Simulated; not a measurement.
# MoI: the cost of one run

Program: an electronic-structure code. Level of theory: DFT PBE, scalar-relativistic, plane waves, PAW. These are calculated values, not measurements.

## Step 1: The structure to begin with

The structure is tetragonal, space group P4/nmm (No. 129). Conventional cell: a = 4.471 Å, b = 4.471 Å, c = 6.645 Å, α = 90.00°, β = 90.00°, γ = 90.00°. Ag (site symmetry -4m2) has 4 I at 2.91 Å and 4 Ag at 3.16 Å as nearest neighbours. I (site symmetry 4mm) is surrounded by 4 Ag at 2.91 Å.

As a file:

```cif
data_structure
_symmetry_space_group_name_H-M 'P4/nmm:1'
_symmetry_Int_Tables_number 129
_cell_length_a 4.4714
_cell_length_b 4.4714
_cell_length_c 6.6454
_cell_angle_alpha 90.000
_cell_angle_beta 90.000
_cell_angle_gamma 90.000
_cell_volume 132.86
loop_
_atom_site_label
_atom_site_type_symbol
_atom_site_symmetry_multiplicity
_atom_site_Wyckoff_symbol
_atom_site_fract_x
_atom_site_fract_y
_atom_site_fract_z
_atom_site_occupancy
Ag1 Ag 2 a 0.00000 0.00000 0.00000 1
I1 I 2 c 0.00000 0.50000 0.72082 1
```

The structure comes from the Materials Project (structure only).

## Step 2: One element swapped, cell strained: Ag → Mo, first probe

What differs from the listed cell: Mo takes all sites of Ag, and lengths are scaled by 1.019 as a first guess of the size; strain xx, yy, zz, yz, xz, xy = -1.4, -1.4, -2.9, +0.0, +0.0, +0.0 %; atoms moved by 0.25 Å root mean square, at most 0.35 Å.

Contents of input.yaml:

```yaml
crystal:
  lattice:
    - [4.4930730158, 0.0, 0.0]
    - [0.0, 4.4930730158, 0.0]
    - [0.0, 0.0, 6.5760535316]
  atoms:
    - { symbol: Mo, position: [0.0, 0.0, 0.0], spin: 1.0 }
    - { symbol: Mo, position: [0.5, 0.5, 0.0], spin: 1.0 }
    - { symbol: I, position: [0.0, 0.5, 0.6676140435] }
    - { symbol: I, position: [0.5, 0.0, 0.3323859565] }
basis:
  ecutwfc: 420
kpoints:
  mp_grid: { grid: [4, 4, 4] }
hamiltonian:
  xc: pbe
scf:
  occupations: { method: gaussian, width: 0.1 }
  lower_state_search: "off"
output:
  forces: true
  stress: true
  eigenvalues: true
  populations: true
magnetization:
  spin_polarized: true
```

What time and memory should one allow on 1 thread of an Arm CPU, shared host?

About 15 s, with a peak of 0.45 GiB.
